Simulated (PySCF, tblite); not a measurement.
# C₄H₄BO₈ radical, a radical with neighbours: infrared bands and interaction energy

Aim: the infrared bands and interaction energy of `[CH2]B(O)O` with 3 × `O=C=O`.

Computed with tblite 0.8.0 and PySCF 2.14.0; each step states its level. No surroundings beyond the atoms listed, unless a continuum is named. Atoms count from 0, parts from 1.

## 1. Starting point

17 atoms, charge 0, multiplicity 2; geometry: rigid parts in contact. Parts: 1 = atoms 0–7, `[CH2]B(O)O`, charge 0; 2 = atoms 8–10, `O=C=O`, charge 0; 3 = atoms 11–13, `O=C=O`, charge 0; 4 = atoms 14–16, `O=C=O`, charge 0.

## 2. Docking the parts with GFN2-xTB

The job: settings as JSON, then the geometry in Å.

```
{"job": {"kind": "dock", "xc": "GFN2-xTB", "basis": "xTB"}, "charge": 0, "multiplicity": 2, "parts": [{"atoms": "0-7", "charge": 0, "multiplicity": 2}, {"atoms": "8-10", "charge": 0, "multiplicity": 1}, {"atoms": "11-13", "charge": 0, "multiplicity": 1}, {"atoms": "14-16", "charge": 0, "multiplicity": 1}]}
C     -0.134811     0.777055     0.923884
B     -0.018694    -0.315190    -0.149671
O     -0.809642    -1.418317    -0.017454
O      0.797176    -0.296154    -1.245868
H      0.419212     1.699990     0.925499
H     -0.797791     0.660482     1.763048
H     -0.633626    -2.056185    -0.710451
H      1.274576     0.506022    -1.446062
O     -3.982750    -0.022602    -1.067227
C     -3.063125     0.598951    -1.332077
O     -2.157464     1.240991    -1.609013
O      0.118068     4.401347    -0.879181
C      0.471894     3.538701    -1.540076
O      0.847493     2.677658    -2.190309
O      0.302811     6.519954     0.828829
C     -0.043739     5.853906     1.689849
O     -0.386598     5.191789     2.559015
```

Method: GFN2-xTB search for minima from random contacts, gas phase.

Launch:

```bash
$ OMP_NUM_THREADS=1 python cluster_run.py task.json out
```

The driver reads the jobs from task.json and runs them one after another.

Log:

```text
step      E/eV     max force
  0   -1210.20195    0.141
  1   -1210.20226    0.430
  2   -1210.20352    0.242
  3   -1210.20599    0.252
  4   -1210.21124    0.374
  5   -1210.21346    0.799
  6   -1210.21606    0.536
  7   -1210.21968    0.180
  8   -1210.22252    0.137
  9   -1210.22582    0.746
 10   -1210.22532    0.766
 11   -1210.23007    0.172
 12   -1210.23142    0.104
 13   -1210.23453    0.303
 14   -1210.23784    0.353
 15   -1210.24067    0.203
 16   -1210.24260    0.135
 17   -1210.24471    0.174
 18   -1210.24794    0.286
 19   -1210.25007    0.232
 20   -1210.25216    0.143
 21   -1210.25432    0.161
 22   -1210.25723    0.194
 23   -1210.25950    0.294
 24   -1210.26092    0.190
 25   -1210.26198    0.064
 26   -1210.26250    0.070
 27   -1210.26305    0.095
 28   -1210.26372    0.074
 29   -1210.26472    0.098
 30   -1210.26597    0.090
 31   -1210.26712    0.101
 32   -1210.26791    0.177
 33   -1210.26874    0.146
 34   -1210.26973    0.075
 35   -1210.27094    0.076
 36   -1210.27146    0.094
 37   -1210.27262    0.086
 38   -1210.27341    0.082
 39   -1210.27428    0.091
 40   -1210.27512    0.111
 41   -1210.27598    0.108
 42   -1210.27667    0.104
 43   -1210.27742    0.094
 44   -1210.27848    0.139
 45   -1210.27968    0.166
 46   -1210.28050    0.095
 47   -1210.28098    0.059
 48   -1210.28145    0.065
 49   -1210.28231    0.153
 50   -1210.28367    0.225
 51   -1210.28529    0.236
 52   -1210.28642    0.152
 53   -1210.28709    0.113
 54   -1210.28753    0.074
 55   -1210.28800    0.085
 56   -1210.28834    0.067
 57   -1210.28859    0.058
 58   -1210.28890    0.068
 59   -1210.28942    0.120
 60   -1210.29016    0.150
 61   -1210.29082    0.117
 62   -1210.29128    0.066
 63   -1210.29163    0.095
 64   -1210.29191    0.217
 65   -1210.29252    0.148
 66   -1210.29352    0.177
 67   -1210.29546    0.168
 68   -1210.29635    0.144
 69   -1210.29717    0.152
 70   -1210.29759    0.203
 71   -1210.29800    0.067
 72   -1210.29816    0.052
 73   -1210.29830    0.049
 74   -1210.29851    0.060
 75   -1210.29875    0.068
 76   -1210.29903    0.050
 77   -1210.29924    0.047
 78   -1210.29942    0.061
 79   -1210.29964    0.044
 80   -1210.29988    0.045
 81   -1210.30026    0.051
 82   -1210.30093    0.091
 83   -1210.30184    0.118
 84   -1210.30279    0.110
 85   -1210.30356    0.055
 86   -1210.30401    0.059
 87   -1210.30432    0.077
 88   -1210.30466    0.060
 89   -1210.30520    0.054
 90   -1210.30623    0.087
 91   -1210.30700    0.085
 92   -1210.30787    0.080
 93   -1210.30837    0.065
 94   -1210.30861    0.074
 95   -1210.30870    0.053
 96   -1210.30875    0.019
 97   -1210.30879    0.018
 98   -1210.30891    0.050
 99   -1210.30901    0.079
100   -1210.30931    0.086
101   -1210.31015    0.096
102   -1210.31171    0.161
103   -1210.31281    0.238
104   -1210.29754    1.040
105   -1210.31432    0.114
106   -1210.31480    0.088
107   -1210.31540    0.069
108   -1210.31559    0.042
109   -1210.31567    0.035
110   -1210.31583    0.023
111   -1210.31591    0.030
112   -1210.31600    0.026
113   -1210.31614    0.041
114   -1210.31640    0.047
115   -1210.31678    0.061
116   -1210.31734    0.088
117   -1210.31823    0.138
118   -1210.31951    0.132
119   -1210.32113    0.188
120   -1210.32246    0.090
121   -1210.29961    1.352
122   -1210.32368    0.151
123   -1210.32432    0.063
124   -1210.32574    0.101
125   -1210.32634    0.217
126   -1210.32707    0.158
127   -1210.32766    0.181
128   -1210.32836    0.107
129   -1210.32896    0.158
130   -1210.33000    0.146
131   -1210.33015    0.232
132   -1210.33096    0.105
133   -1210.33137    0.196
134   -1210.33213    0.111
135   -1210.33337    0.114
136   -1210.33435    0.310
137   -1210.32543    0.907
138   -1210.33526    0.257
139   -1210.33486    0.447
140   -1210.33675    0.126
141   -1210.33782    0.162
142   -1210.33794    0.461
143   -1210.34014    0.168
144   -1210.34126    0.112
145   -1210.34148    0.286
146   -1210.34331    0.266
147   -1210.34410    0.160
148   -1210.34495    0.089
149   -1210.34595    0.151
150   -1210.34711    0.162
151   -1210.34808    0.176
152   -1210.34937    0.150
153   -1210.35058    0.125
154   -1210.35137    0.096
155   -1210.35215    0.169
156   -1210.35322    0.243
157   -1210.35477    0.200
158   -1210.35616    0.176
159   -1210.35696    0.218
160   -1210.35784    0.171
161   -1210.35872    0.150
162   -1210.35972    0.130
163   -1210.36093    0.162
164   -1210.36200    0.133
165   -1210.36272    0.079
166   -1210.36308    0.076
167   -1210.36338    0.074
168   -1210.36372    0.075
169   -1210.36409    0.056
170   -1210.36444    0.086
171   -1210.36476    0.081
172   -1210.36510    0.086
173   -1210.36532    0.066
174   -1210.36555    0.051
175   -1210.36574    0.043
176   -1210.36597    0.054
177   -1210.36626    0.065
178   -1210.36659    0.046
179   -1210.36694    0.046
180   -1210.36718    0.069
181   -1210.36734    0.069
182   -1210.36745    0.068
183   -1210.36759    0.059
184   -1210.36770    0.066
185   -1210.36787    0.066
186   -1210.36804    0.049
187   -1210.36823    0.034
188   -1210.36838    0.052
189   -1210.36851    0.033
190   -1210.36863    0.045
191   -1210.36877    0.043
192   -1210.36890    0.075
193   -1210.36907    0.045
194   -1210.36927    0.045
195   -1210.36939    0.035
196   -1210.36966    0.064
197   -1210.37004    0.131
198   -1210.37064    0.120
199   -1210.37146    0.104
200   -1210.37192    0.084
201   -1210.37192    0.084
202   -1210.37352    0.559
203   -1210.37117    0.642
204   -1210.37099    0.187
205   -1210.37392    0.139
206   -1210.37635    0.193
207   -1210.37778    0.282
208   -1210.37888    0.126
209   -1210.38067    0.059
210   -1210.38201    0.258
211   -1210.38365    0.292
212   -1210.38543    0.276
213   -1210.38709    0.263
214   -1210.38898    0.239
215   -1210.39096    0.247
216   -1210.39298    0.272
217   -1210.39517    0.288
218   -1210.39728    0.324
219   -1210.39960    0.339
220   -1210.40158    0.303
221   -1210.40354    0.410
222   -1210.40627    0.203
223   -1210.40954    0.360
224   -1210.41283    0.189
225   -1210.41460    0.294
226   -1210.41439    0.322
227   -1210.41645    0.177
228   -1210.41237    0.352
229   -1210.41729    0.351
230   -1210.41811    0.368
231   -1210.41888    0.155
232   -1210.41909    0.245
233   -1210.42033    0.174
234   -1210.42035    0.284
235   -1210.42212    0.120
236   -1210.42317    0.317
237   -1210.42531    0.293
238   -1210.42866    0.161
239   -1210.43211    0.262
240   -1210.43486    0.283
241   -1210.43591    0.432
242   -1210.43079    0.864
243   -1210.44188    0.361
244   -1210.43817    0.923
245   -1210.43892    0.627
246   -1210.39890    2.096
247   -1210.43475    1.030
248   -1210.44504    0.763
249   -1210.44311    0.801
250   -1210.44434    0.931
251   -1210.44577    0.703
252   -1210.44802    0.434
253   -1210.45102    0.454
254   -1210.44991    0.603
255   -1210.45382    0.259
256   -1210.45327    0.412
257   -1210.45484    0.317
258   -1210.45407    0.718
259   -1210.45672    0.507
260   -1210.45751    0.274
261   -1210.46070    0.220
262   -1210.46218    0.252
263   -1210.46536    0.356
264   -1210.46835    0.469
265   -1210.47152    0.466
266   -1210.45936    0.913
267   -1210.47709    0.307
268   -1210.47615    0.392
269   -1210.47962    0.211
270   -1210.47933    0.390
271   -1210.48173    0.164
272   -1210.48187    0.133
273   -1210.48277    0.360
274   -1210.48350    0.183
275   -1210.48497    0.085
276   -1210.48551    0.210
277   -1210.48645    0.146
278   -1210.48709    0.161
279   -1210.48832    0.113
280   -1210.48834    0.303
281   -1210.48926    0.213
282   -1210.48926    0.213
283   -1210.49227    0.469
284   -1210.49308    0.288
285   -1210.49441    0.116
286   -1210.49517    0.261
287   -1210.49611    0.092
288   -1210.49612    0.265
289   -1210.49743    0.109
290   -1210.49746    0.285
291   -1210.49838    0.055
292   -1210.49807    0.215
293   -1210.49875    0.079
294   -1210.49858    0.136
295   -1210.49921    0.040
296   -1210.49913    0.137
297   -1210.49938    0.059
298   -1210.49938    0.051
299   -1210.49950    0.036
300   -1210.49948    0.060
301   -1210.49956    0.026
302   -1210.49957    0.056
303   -1210.49960    0.034
304   -1210.49961    0.035
305   -1210.49963    0.021
306   -1210.49963    0.044
307   -1210.49965    0.015
308   -1210.49966    0.009

distinct minima (kcal/mol above the one taken): 0.00 1.32 3.42
by PBE0-D3(BJ)/def2-SVP single points: 0.00 1.93 4.28
binding energy -11.278 kcal/mol
```

Wall time 4.5 min (1 thread of Intel Xeon at 2.50GHz, shared host).

The steps of the relaxation:

```csv
step,energy from step 0 (eV),largest force (eV/Å)
0,0.0000,0.1405
12,-0.0295,0.1046
24,-0.0590,0.1902
36,-0.0695,0.0940
48,-0.0795,0.0654
60,-0.0882,0.1494
72,-0.0962,0.0522
84,-0.1008,0.1097
96,-0.1068,0.0191
108,-0.1136,0.0413
120,-0.1205,0.0905
132,-0.1290,0.1056
144,-0.1393,0.1122
156,-0.1513,0.2428
168,-0.1618,0.0748
180,-0.1652,0.0689
192,-0.1670,0.0741
204,-0.1690,0.1868
216,-0.1910,0.2725
228,-0.2104,0.3519
240,-0.2329,0.2832
252,-0.2461,0.4338
264,-0.2664,0.4685
276,-0.2836,0.2093
288,-0.2942,0.2651
300,-0.2975,0.0599
308,-0.2977,0.0092
```

Distances of close pairs at the start and the end, largest changes first:

```csv
bond,before (Å),after (Å),change (Å)
B1–O3,1.367,1.384,+0.018
B1–O2,1.364,1.353,-0.011
C0–B1,1.536,1.531,-0.005
O3–H7,0.955,0.958,+0.004
C12–O13,1.142,1.146,+0.003
O8–C9,1.141,1.143,+0.002
O11–C12,1.143,1.141,-0.001
C9–O10,1.144,1.145,+0.001
```

Contacts between the parts in the structure taken on (a selection, picked against the atoms' radii; other short pairs can be missing):

```csv
atoms,distance (Å),kind (by distance and angle),angle (°)
H7···O13,2.19,hydrogen bond,136
H6···O8,2.37,hydrogen bond,141
```

Minima and a leading contact of each: 0.00 kcal/mol, H7···O13 2.19 Å (hydrogen bond); 1.31 kcal/mol, H6···O16 2.21 Å (hydrogen bond); 3.42 kcal/mol, H7···O13 2.07 Å (hydrogen bond).

## 3. Infrared spectrum: GFN2-xTB

The job: settings as JSON, then the geometry in Å.

```
{"job": {"kind": "ir", "xc": "GFN2-xTB", "basis": "xTB"}, "charge": 0, "multiplicity": 2, "parts": [{"atoms": "0-7", "charge": 0, "multiplicity": 2}, {"atoms": "8-10", "charge": 0, "multiplicity": 1}, {"atoms": "11-13", "charge": 0, "multiplicity": 1}, {"atoms": "14-16", "charge": 0, "multiplicity": 1}]}
C      0.025891    -0.328291     1.794760
B     -0.923586     0.491304     0.916691
O     -2.222696     0.610313     1.275875
O     -0.505218     1.138611    -0.233343
H      1.071641    -0.458925     1.572805
H     -0.310497    -0.820746     2.688865
H     -2.765743     1.110851     0.664567
H      0.413865     0.996680    -0.464985
O     -2.960254     1.633158    -1.642889
C     -2.018176     2.084251    -2.107303
O     -1.106559     2.557832    -2.613579
O      1.697233     4.131538    -2.545907
C      1.784455     3.070240    -2.135100
O      1.889562     2.004769    -1.727065
O     -1.763192     3.775416     0.297351
C     -0.621204     3.766456     0.355009
O      0.520983     3.799139     0.413852
```

Method: GFN2-xTB harmonic vibrations, gas phase.

Log:

```text
mode    cm-1     km/mol
  1      14.8      0.03
  2      23.1      0.21
  3      32.3      0.31
  4      37.0      0.20
  5      46.2      0.09
  6      51.0      0.20
  7      54.2      0.14
  8      60.2      0.05
  9      63.0      0.03
 10      66.3      0.04
 11      87.1      0.21
 12      93.9      0.14
 13     101.8      0.36
 14     112.5      0.40
 15     137.0      1.09
 16     278.6      0.02
 17     319.8      0.86
 18     419.2     22.19
 19     446.7      0.11
 20     568.4     72.71
 21     577.4     74.96
 22     587.2    121.72
 23     591.0     40.93
 24     598.1     68.46
 25     599.2     38.83
 26     609.2     18.10
 27     627.8    340.63
 28     685.3    173.65
 29     793.6      0.67
 30     813.4     13.20
 31     964.0    124.71
 32     981.0    216.80
 33    1213.2    469.43
 34    1295.4    210.64
 35    1407.1     32.56
 36    1420.5      1.04
 37    1422.6      0.47
 38    1425.1      0.87
 39    2577.3    119.19
 40    2592.2   1069.41
 41    2595.7   1689.25
 42    3106.6     13.35
 43    3154.8     24.52
 44    3603.1     48.12
 45    3610.5     56.08
```

Run time: 3.6 s. Hardware: 1 thread of Intel Xeon at 2.50GHz, shared host.

The strongest bands and the atoms that carry them:

```csv
cm⁻¹,km/mol,atoms
628,340.6,"H6 49 %, C9 13 %"
981,216.8,"H7 78 %, O3 12 %"
1213,469.4,"B1 67 %, O3 11 %"
1295,210.6,"B1 65 %, O2 13 %"
2592,1069.4,"C12 67 %, O11 13 %, O13 12 %"
2596,1689.2,"C15 42 %, C9 27 %"
```

Strongest bands of the parts alone (cm⁻¹, km/mol): part 1: 605 (226), 1235 (466), 1282 (248); part 2: 600 (69), 601 (69), 2595 (1047); part 3: 600 (69), 601 (69), 2595 (1047); part 4: 600 (69), 601 (69), 2595 (1047).

On forming the cluster at 298.15 K and 1 atm (harmonic, kcal/mol): zero-point energy +1.41, all enthalpy terms beyond the electronic energy +2.72, −TΔS +25.82.

[end of part 1 of 4]
